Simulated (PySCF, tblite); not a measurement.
**C₄H₉AlN₂Se: geometry, infrared bands and NMR shifts**

Wanted: the infrared bands and NMR shifts of C₄H₉AlN₂Se (`C=NCC[Se]C#[N+][AlH3-]`), by calculation.

The runs use tblite 0.8.0 and PySCF 2.14.0, with density-fitted response routines of our own; the level of theory stands in each step. All values are computed, except where a source is named. Atoms count from 0, in the outputs and in this text.

## (1) The molecule as given

17 atoms, charge 0, multiplicity 1; geometry from: force field or distance geometry start.

Bonds of the start (Å): C0–N1 1.27, N1–C2 1.42, C2–C3 1.51, C3–Se4 1.97, Se4–C5 1.89, C5–N6 1.17, N6–Al7 1.88, C0–H8 1.10, C0–H9 1.07, C2–H10 1.12, C2–H11 1.14, C3–H12 1.10, C3–H13 1.10, Al7–H14 1.60, Al7–H15 1.60, Al7–H16 1.60.

## (2) Relaxing the molecule with GFN2-xTB

Job settings and geometry (Å):

```
{"job": {"kind": "relax", "xc": "GFN2-xTB", "basis": "xTB"}, "charge": 0, "multiplicity": 1}
C     -3.071200     0.807100     0.920000
N     -3.243700    -0.364300     0.471400
C     -2.458800    -1.034500    -0.499700
C     -1.198900    -0.227900    -0.732200
Se    -0.221300    -0.145200     0.973500
C      1.562100     0.352700     0.580600
N      2.667300     0.659300     0.364700
Al     4.444100     1.155700     0.028600
H     -3.758200     1.179500     1.689800
H     -2.314200     1.496500     0.601500
H     -2.210700    -2.096500    -0.238000
H     -3.045800    -1.115200    -1.470400
H     -0.565500    -0.711500    -1.486400
H     -1.410300     0.786200    -1.095000
H      4.579800     2.701700     0.432800
H      5.436300     0.314900     0.963300
H      4.802100     0.903000    -1.514400
```

On the command line:

```bash
$ OMP_NUM_THREADS=1 python probes_run.py task.json out
```

This one command runs all jobs of the session in turn.

What it wrote:

```text
step      E/eV     max force
  0    -629.85052    2.637
  1    -630.12683    2.032
  2    -630.27264    3.880
  3    -630.38032    1.891
  4    -630.41686    1.155
  5    -630.44766    0.441
  6    -630.48733    0.359
  7    -630.50366    0.356
  8    -630.52801    0.448
  9    -630.54461    0.415
 10    -630.56293    0.315
 11    -630.57780    0.316
 12    -630.59223    0.303
 13    -630.60475    0.293
 14    -630.61340    0.284
 15    -630.61900    0.188
 16    -630.62353    0.146
 17    -630.62674    0.155
 18    -630.62946    0.124
 19    -630.63219    0.148
 20    -630.63526    0.189
 21    -630.63841    0.182
 22    -630.64087    0.128
 23    -630.64269    0.109
 24    -630.64474    0.105
 25    -630.64765    0.157
 26    -630.65121    0.162
 27    -630.65452    0.113
 28    -630.65697    0.101
 29    -630.65908    0.127
 30    -630.66188    0.150
 31    -630.66573    0.169
 32    -630.67030    0.182
 33    -630.67504    0.154
 34    -630.67945    0.170
 35    -630.68251    0.165
 36    -630.68420    0.204
 37    -630.68596    0.207
 38    -630.68729    0.189
 39    -630.68882    0.064
 40    -630.68943    0.083
 41    -630.69025    0.113
 42    -630.69084    0.100
 43    -630.69135    0.045
 44    -630.69167    0.043
 45    -630.69199    0.075
 46    -630.69240    0.099
 47    -630.69295    0.084
 48    -630.69353    0.067
 49    -630.69399    0.046
 50    -630.69431    0.046
 51    -630.69462    0.047
 52    -630.69504    0.063
 53    -630.69556    0.065
 54    -630.69606    0.063
 55    -630.69643    0.050
 56    -630.69670    0.041
 57    -630.69694    0.037
 58    -630.69715    0.033
 59    -630.69733    0.038
 60    -630.69748    0.038
 61    -630.69764    0.036
 62    -630.69779    0.064
 63    -630.69790    0.039
 64    -630.69799    0.026
 65    -630.69807    0.033
 66    -630.69819    0.045
 67    -630.69833    0.051
 68    -630.69849    0.042
 69    -630.69865    0.037
 70    -630.69884    0.034
 71    -630.69907    0.040
 72    -630.69932    0.050
 73    -630.69957    0.038
 74    -630.69984    0.040
 75    -630.70018    0.049
 76    -630.70064    0.075
 77    -630.70118    0.094
 78    -630.70168    0.074
 79    -630.70200    0.048
 80    -630.70221    0.053
 81    -630.70238    0.039
 82    -630.70257    0.046
 83    -630.70281    0.040
 84    -630.70308    0.040
 85    -630.70329    0.078
 86    -630.70346    0.036
 87    -630.70363    0.033
 88    -630.70386    0.031
 89    -630.70411    0.033
 90    -630.70438    0.035
 91    -630.70459    0.036
 92    -630.70478    0.032
 93    -630.70498    0.040
 94    -630.70521    0.031
 95    -630.70543    0.035
 96    -630.70561    0.042
 97    -630.70581    0.051
 98    -630.70606    0.080
 99    -630.70646    0.089
100    -630.70700    0.102
101    -630.70769    0.068
102    -630.70838    0.108
103    -630.70889    0.113
104    -630.70934    0.110
105    -630.70977    0.041
106    -630.71022    0.042
107    -630.71063    0.048
108    -630.71092    0.059
109    -630.71110    0.033
110    -630.71124    0.025
111    -630.71134    0.023
112    -630.71146    0.040
113    -630.71158    0.028
114    -630.71165    0.036
115    -630.71169    0.019
116    -630.71174    0.019
117    -630.71181    0.019
118    -630.71190    0.022
119    -630.71200    0.027
120    -630.71209    0.029
121    -630.71221    0.029
122    -630.71237    0.028
123    -630.71259    0.036
124    -630.71283    0.042
125    -630.71313    0.046
126    -630.71343    0.041
127    -630.71376    0.036
128    -630.71396    0.028
129    -630.71411    0.023
130    -630.71419    0.030
131    -630.71425    0.025
132    -630.71431    0.052
133    -630.71437    0.027
134    -630.71445    0.035
135    -630.71462    0.028
136    -630.71496    0.037
137    -630.71563    0.067
138    -630.71656    0.094
139    -630.71720    0.345
140    -630.70387    1.055
141    -630.71821    0.198
142    -630.71865    0.156
143    -630.72012    0.116
144    -630.72077    0.096
145    -630.72234    0.089
146    -630.72421    0.197
147    -630.72580    0.213
148    -630.72709    0.247
149    -630.72795    0.283
150    -630.73010    0.404
151    -630.73200    0.086
152    -630.73439    0.099
153    -630.73687    0.180
154    -630.74059    0.122
155    -630.74228    0.193
156    -630.74657    0.099
157    -630.75018    0.077
158    -630.75177    0.175
159    -630.75361    0.064
160    -630.75441    0.064
161    -630.75532    0.134
162    -630.75607    0.116
163    -630.75701    0.116
164    -630.75795    0.123
165    -630.75904    0.204
166    -630.76057    0.149
167    -630.76158    0.103
168    -630.76259    0.116
169    -630.76464    0.075
170    -630.76629    0.139
171    -630.76828    0.105
172    -630.76975    0.115
173    -630.76833    0.428
174    -630.77275    0.092
175    -630.77415    0.088
176    -630.77620    0.144
177    -630.77846    0.128
178    -630.78036    0.084
179    -630.78385    0.181
180    -630.78684    0.159
181    -630.78959    0.156
182    -630.79240    0.176
183    -630.79575    0.351
184    -630.79633    0.218
185    -630.79871    0.290
186    -630.80006    0.270
187    -630.80116    0.055
188    -630.80341    0.069
189    -630.80570    0.164
190    -630.80773    0.164
191    -630.80995    0.115
192    -630.81214    0.207
193    -630.81400    0.121
194    -630.81632    0.161
195    -630.81940    0.203
196    -630.82146    0.201
197    -630.82578    0.203
198    -630.82902    0.128
199    -630.83151    0.114
200    -630.83358    0.095
201    -630.83560    0.081
202    -630.83660    0.076
203    -630.83811    0.084
204    -630.83915    0.098
205    -630.84104    0.119
206    -630.84186    0.088
207    -630.84364    0.072
208    -630.84519    0.113
209    -630.84638    0.137
210    -630.84745    0.130
211    -630.84883    0.112
212    -630.85087    0.118
213    -630.85227    0.143
214    -630.85296    0.205
215    -630.85413    0.083
216    -630.85496    0.073
217    -630.85581    0.072
218    -630.85662    0.084
219    -630.85800    0.098
220    -630.86006    0.120
221    -630.86253    0.153
222    -630.86457    0.145
223    -630.86656    0.146
224    -630.86781    0.152
225    -630.86877    0.087
226    -630.86949    0.070
227    -630.87015    0.063
228    -630.87092    0.079
229    -630.87155    0.087
230    -630.87206    0.074
231    -630.87244    0.062
232    -630.87270    0.064
233    -630.87288    0.031
234    -630.87304    0.040
235    -630.87320    0.032
236    -630.87330    0.023
237    -630.87337    0.016
238    -630.87341    0.015
239    -630.87346    0.014
240    -630.87353    0.023
241    -630.87362    0.028
242    -630.87373    0.026
243    -630.87383    0.022
244    -630.87389    0.021
245    -630.87392    0.016
246    -630.87395    0.015
247    -630.87398    0.012
248    -630.87400    0.014
249    -630.87401    0.010
250    -630.87402    0.006
```

Along the way: (not every step is listed)

```
step  energy from step 0 (eV)  largest force (eV/Å)
   0                   0.0000                2.6369
   1                  -0.2763                2.0322
   2                  -0.4221                3.8800
   3                  -0.5298                1.8911
   4                  -0.5663                1.1546
   5                  -0.5971                0.4408
   6                  -0.6368                0.3592
   7                  -0.6531                0.3557
   8                  -0.6775                0.4481
  31                  -0.8152                0.1686
  54                  -0.8455                0.0630
  77                  -0.8507                0.0936
 100                  -0.8565                0.1020
 123                  -0.8621                0.0358
 146                  -0.8737                0.1970
 169                  -0.9141                0.0750
 192                  -0.9616                0.2072
 215                  -1.0036                0.0832
 238                  -1.0229                0.0152
 245                  -1.0234                0.0162
 246                  -1.0234                0.0153
 247                  -1.0235                0.0123
 248                  -1.0235                0.0142
 249                  -1.0235                0.0105
 250                  -1.0235                0.0063
```

Close pairs (by a distance rule), those that changed most:

```
   bond  before (Å)  after (Å)  change (Å)
 Se4–C5       1.893      1.778      -0.115
 N6–Al7       1.875      1.981      +0.106
Al7–H15       1.602      1.555      -0.047
 C2–H11       1.137      1.097      -0.041
  C0–H9       1.072      1.101      +0.028
 C3–Se4       1.968      1.996      +0.028
Al7–H16       1.604      1.579      -0.025
 C2–H10       1.122      1.099      -0.023
```

The next job starts from the end point, and lists it.

## (3) Vibrational analysis with GFN2-xTB

Job settings and geometry (Å):

```
{"job": {"kind": "ir", "xc": "GFN2-xTB", "basis": "xTB"}, "charge": 0, "multiplicity": 1}
C     -2.939053    -0.262413     0.753386
N     -2.086482    -0.904606     0.106553
C     -0.954213    -0.328087    -0.534912
C     -0.747633     1.180719    -0.460700
Se    -0.392547     1.824854     1.394475
C      1.318509     1.354314     1.282282
N      2.396083     0.982478     1.080493
Al     3.146106    -0.128073    -0.378564
H     -3.752616    -0.813276     1.201190
H     -2.951260     0.826611     0.912875
H     -0.066999    -0.848378    -0.147538
H     -1.025122    -0.607999    -1.592953
H      0.129387     1.456817    -1.047728
H     -1.620635     1.738612    -0.803816
H      2.456960     0.674828    -1.567153
H      4.684710    -0.013019    -0.186145
H      2.397807    -1.471890    -0.021654
```

What it wrote:

```text
mode    cm-1     km/mol
  1     -17.1      2.14
  2      43.1      0.39
  3      71.5      4.16
  4      94.8      1.74
  5     116.0      0.98
  6     121.5      0.50
  7     186.4      9.88
  8     259.2      2.12
  9     314.1     12.57
 10     320.8      5.36
 11     339.0      6.13
 12     382.9     11.41
 13     401.0     15.97
 14     418.9     22.36
 15     508.3      2.77
 16     544.7      6.76
 17     601.3      0.27
 18     637.8      2.42
 19     747.6    579.12
 20     772.5    315.19
 21     781.6    570.01
 22     809.0      5.29
 23     923.8     10.97
 24     960.9      3.57
 25     975.6      6.97
 26    1031.9     13.69
 27    1107.4      1.01
 28    1141.9     21.18
 29    1166.5      3.33
 30    1213.0     34.53
 31    1301.8      9.16
 32    1380.6     11.03
 33    1415.6     23.07
 34    1431.8      5.90
 35    1563.7    346.00
 36    1626.0    224.04
 37    1738.5    362.03
 38    1762.3     23.84
 39    2206.6    538.25
 40    2800.2    138.25
 41    2895.8      2.31
 42    2935.4      2.63
 43    2965.2      4.39
 44    2974.2      5.10
 45    3079.6     15.62
```

Which atoms move in the most intense modes:

```
cm⁻¹  km/mol                         atoms
 748   579.1  H14 42 %, H16 33 %, H15 18 %
 772   315.2            H16 47 %, H15 47 %
 782   570.0  H14 58 %, H15 18 %, H16 14 %
1564   346.0                      H14 93 %
1626   224.0                      H16 93 %
1738   362.0                      H15 96 %
2207   538.2              C5 57 %, N6 43 %
2800   138.2                       H9 94 %
```

## (4) Shielding tensors: PBE0/pcSseg-1

Settings changed since step 3:

```diff
@@ -1,2 +1,2 @@
-{"job": {"kind": "ir", "xc": "GFN2-xTB", "basis": "xTB"}, "charge": 0, "multiplicity": 1}
+{"job": {"kind": "nmr", "xc": "PBE0", "basis": "pcSseg-1"}, "charge": 0, "multiplicity": 1}
 C     -2.939053    -0.262413     0.753386
```

Method: GIAO PBE0/pcSseg-1 NMR shielding, non-relativistic, gas phase.

What it wrote:

```text
coarse grid: 66896 points
cycle   1  E = -2910.1458525135  dE = -1.125e-01  |g| = 8.500e-01  |ddm| = 3.907e+00
cycle   2  E = -2909.9263143919  dE =  2.195e-01  |g| = 1.223e+00  |ddm| = 1.354e+00
cycle   3  E = -2910.1870836006  dE = -2.608e-01  |g| = 4.466e-01  |ddm| = 1.060e+00
cycle   4  E = -2910.2276622425  dE = -4.058e-02  |g| = 8.793e-02  |ddm| = 2.693e-01
cycle   5  E = -2910.2285487680  dE = -8.865e-04  |g| = 4.234e-02  |ddm| = 8.706e-02
cycle   6  E = -2910.2289371187  dE = -3.884e-04  |g| = 8.110e-03  |ddm| = 3.220e-02
cycle   7  E = -2910.2289486979  dE = -1.158e-05  |g| = 2.081e-03  |ddm| = 7.996e-03
cycle   8  E = -2910.2289497011  dE = -1.003e-06  |g| = 6.837e-04  |ddm| = 2.317e-03
final grid: 140128 points
cycle   9  E = -2910.2288972104  dE =  8.253e-08  |g| = 1.008e-03  |ddm| = 2.236e-03
cycle  10  E = -2910.2288967050  dE =  5.054e-07  |g| = 1.769e-03  |ddm| = 2.137e-03
cycle  11  E = -2910.2288974484  dE = -7.434e-07  |g| = 3.191e-04  |ddm| = 1.354e-03
cycle  12  E = -2910.2288974708  dE = -2.242e-08  |g| = 2.946e-05  |ddm| = 2.091e-04
cycle  13  E = -2910.2288974709  dE = -1.519e-10  |g| = 5.065e-06  |ddm| = 2.576e-05
converged SCF energy = -2910.2288974709

GIAO shielding tensors (ppm)
atom      isotropic    diamagn.    paramagn.     s11        s22        s33       span
  0 C       38.018     254.805    -216.786    -59.935     37.506    136.484    196.419
  1 N     -132.323     327.733    -460.056   -530.457   -156.143    289.633    820.090
  2 C      125.231     248.977    -123.746    115.261    119.308    141.124     25.864
  3 C      152.960     253.980    -101.020    115.303    157.786    185.789     70.486
  4 Se    1715.497    2998.543   -1283.046   1367.526   1549.291   2229.675    862.150
  5 C       46.726     271.879    -225.153    -72.773    -62.921    275.871    348.644
  6 N      -22.922     338.245    -361.167   -189.699   -156.981    277.914    467.613
  7 Al     427.177     796.316    -369.139    408.228    430.966    442.337     34.109
  8 H       24.114      27.884      -3.771     21.954     24.394     25.993      4.040
  9 H       24.213      32.265      -8.052     20.589     23.646     28.404      7.815
 10 H       26.417      32.967      -6.549     21.651     27.105     30.496      8.845
 11 H       26.731      30.714      -3.983     22.582     24.956     32.655     10.073
 12 H       27.103      32.646      -5.542     21.892     25.503     33.915     12.023
 13 H       28.697      31.583      -2.885     23.166     26.730     36.195     13.029
 14 H       27.181      31.397      -4.216     23.913     28.095     29.536      5.623
 15 H       27.860      29.439      -1.579     24.708     25.922     32.949      8.242
 16 H       27.070      31.217      -4.147     24.141     27.232     29.837      5.696
```

It took 88 s on 1 thread of Arm Neoverse N1, shared host; peak memory 0.94 GiB.

The references, computed at this level on geometries of the same kind, shield at (ppm): 1H TMS 31.72, 13C TMS 186.9, 15N NH3 267.7, 77Se Me2Se 1758, 27Al AlH4- 490.0. Their shielding less the atom's gives the shift. The references are single molecules in the gas phase, so shifts against H2O, NH3, PH3, H3PO4 or CFCl3 are not on the usual liquid scales and can be off by tens of ppm. Shifts against hydride references such as AlH4− lie on their own scale. Atoms listed in one row are averaged.

```
        atoms                           environment  σ (ppm)  δ (ppm)
           C0                            C=N carbon     38.0    148.9
           C5                 nitrilium-type carbon     46.7    140.2
           C2                   sp3 CH2 bonded to N    125.2     61.7
           C3                  sp3 CH2 bonded to Se    153.0     34.0
           H8              hydrogen on a C=N carbon    24.11     7.60
           H9              hydrogen on a C=N carbon    24.21     7.50
     H10, H11    hydrogen on an sp3 CH2 bonded to N    26.57     5.14
H14, H15, H16  hydrogen on an aluminium bonded to N    27.37     4.35
     H12, H13   hydrogen on an sp3 CH2 bonded to Se    27.90     3.82
           N1                        imine nitrogen   -132.3    400.1
           N6      donor nitrogen of a Lewis adduct    -22.9    290.7
          Se4                selenium bonded to 2 C     1715       43
          Al7            aluminium bonded to N, 3 H    427.2     62.8
```

The run also stored atomic charges by several schemes (e):

```
atoms  Mulliken    IAO  Hirshfeld  ESP fit
   C0      0.01  -0.13      -0.01     0.08
   N1     -0.40  -0.24      -0.14    -0.54
   C2      0.02  -0.16      -0.02     0.43
   C3     -0.37  -0.36      -0.06    -0.42
  Se4      0.18   0.35       0.21     0.05
   C5      0.25   0.03       0.10     0.29
   N6     -0.46  -0.20      -0.10    -0.26
  Al7      0.65   0.44       0.29     0.65
```

Mayer bond orders: C0–N1 1.97, N1–C2 1.01, C2–C3 0.98, C3–Se4 0.97, Se4–C5 1.08, C5–N6 2.57, N6–Al7 0.36.

## (5) Results

| quantity | value |
| --- | --- |
| strongest single infrared mode (GFN2-xTB) | 748 cm⁻¹, 579 km/mol |
| zero-point energy (GFN2-xTB) | 70.1 kcal/mol |
| 13C shifts against TMS (PBE0/pcSseg-1) | 148.9, 140.2, 61.7, 34.0 ppm |
| 1H shifts against TMS (PBE0/pcSseg-1, means over atoms taken as alike) | 7.60, 7.50, 5.14, 4.35, 3.82 ppm |
| 15N shifts against NH3 (PBE0/pcSseg-1) | 400.1, 290.7 ppm |
| 77Se shifts against Me2Se (PBE0/pcSseg-1) | 43 ppm |
| 27Al shifts against AlH4- (PBE0/pcSseg-1) | 62.8 ppm |

Relaxing lowered the energy by 1.024 eV in 250 steps; the close pair that moved most is Se4–C5, from 1.893 to 1.778 Å. The lowest mode is slightly imaginary (17i cm⁻¹), a soft motion within the noise of the Hessian, so the minimum is not strictly shown. The strongest single mode, at 748 cm⁻¹, moves mainly H14 and H16. GFN2-xTB is a fitted tight-binding method: band positions and strengths are rough. Its intensities can rank the bands wrongly. At PBE0/pcSseg-1: Shielding is most anisotropic at Se4 (span 862 ppm, paramagnetic term -1283 ppm). Spin-orbit coupling is left out, which matters for shieldings and couplings at and beside the heavy atoms.
